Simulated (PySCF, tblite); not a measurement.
**C5H12SSe: geometry, infrared bands and NMR shifts**

What infrared bands and NMR shifts should C5H12SSe (`C[Se]C(C)(C)CS`) show?

Computed with tblite 0.8.0 and PySCF 2.14.0, with density-fitted response routines of our own, on a single molecule in the gas phase. Atoms are numbered from 0 throughout.

**1. Starting geometry**

19 atoms, charge 0, multiplicity 1; geometry from: force field or distance geometry start.

Bonds of the start (Å): C0–Se1 1.92, Se1–C2 1.94, C2–C3 1.54, C2–C4 1.49, C2–C5 1.49, C5–S6 1.83, C0–H7 1.10, C0–H8 1.11, C0–H9 1.11, C3–H10 1.10, C3–H11 1.11, C3–H12 1.10, C4–H13 1.13, C4–H14 1.11, C4–H15 1.10, C5–H16 1.10, C5–H17 1.11, S6–H18 1.42.

**2. Optimising the geometry with GFN2-xTB**

What the job is given:

```
{"job": {"kind": "relax", "xc": "GFN2-xTB", "basis": "xTB"}, "charge": 0, "multiplicity": 1}
C     -2.674800    -0.936100     0.538800
Se    -1.238900    -0.157100     1.544700
C      0.271600     0.233100     0.399900
C     -0.312600     1.007700    -0.795800
C      1.278500     1.126500     1.046000
C      0.931900    -1.038400    -0.020000
S      2.354900    -0.681700    -1.116100
H     -2.517200    -1.985400     0.253800
H     -3.601000    -0.885100     1.150800
H     -2.901000    -0.374400    -0.396800
H      0.137300     2.011800    -0.819000
H     -1.408600     1.153100    -0.669900
H     -0.151500     0.435400    -1.723900
H      1.084800     2.174900     0.675900
H      1.276900     1.101600     2.154200
H      2.318500     0.931300     0.735200
H      0.256100    -1.764200    -0.497300
H      1.358700    -1.516500     0.891200
H      3.526400    -0.827200    -0.328600
```

Started as:

```bash
OMP_NUM_THREADS=1 python probes_run.py task.json out
```

One launch serves the whole session: the jobs run in the order shown.

**Question.** This job is followed by: GFN2-xTB harmonic vibrations, gas phase; GIAO PBE0/pcSseg-1 NMR shielding, non-relativistic, gas phase. What will the session give for the following? strongest single infrared mode (GFN2-xTB); zero-point energy (GFN2-xTB); ¹³C shifts against TMS (PBE0/pcSseg-1, means over atoms taken as alike); ¹H shifts against TMS (PBE0/pcSseg-1, means over atoms taken as alike); ⁷⁷Se shifts against Me2Se (PBE0/pcSseg-1); ³³S shifts against CS2 (PBE0/pcSseg-1).

The runs gave:

```
                                                               quantity                       value
                              strongest single infrared mode (GFN2-xTB)       2446 cm⁻¹, 106 km/mol
                                           zero-point energy (GFN2-xTB)               96.8 kcal/mol
¹³C shifts against TMS (PBE0/pcSseg-1, means over atoms taken as alike)  55.7, 43.8, 26.0, 11.3 ppm
 ¹H shifts against TMS (PBE0/pcSseg-1, means over atoms taken as alike)  2.97, 1.97, 1.67, 1.48 ppm
                              ⁷⁷Se shifts against Me2Se (PBE0/pcSseg-1)                     361 ppm
                                 ³³S shifts against CS2 (PBE0/pcSseg-1)                    -113 ppm
```

In words: Over 120 steps the energy fell by 0.984 eV; of the close pairs, Se1–C2 changed most, 1.935 to 2.035 Å. No mode is imaginary among the 51: a minimum at this level. The strongest single mode, at 2446 cm⁻¹, moves mainly H18. Unscaled tight-binding wavenumbers are off by several per cent, some by more. Its intensities can rank the bands wrongly. At PBE0/pcSseg-1: The widest tensor belongs to Se1: span 1079 ppm, with a paramagnetic part of -1602 ppm. Spin-orbit coupling is left out, which matters for shieldings and couplings at and beside the heavy atoms.

Wall time with 19 atoms in the input: PBE0/pcSseg-1 NMR shielding in PySCF, 40 s, on one thread of Arm Neoverse V1. The hosts were shared, so the times are rough.
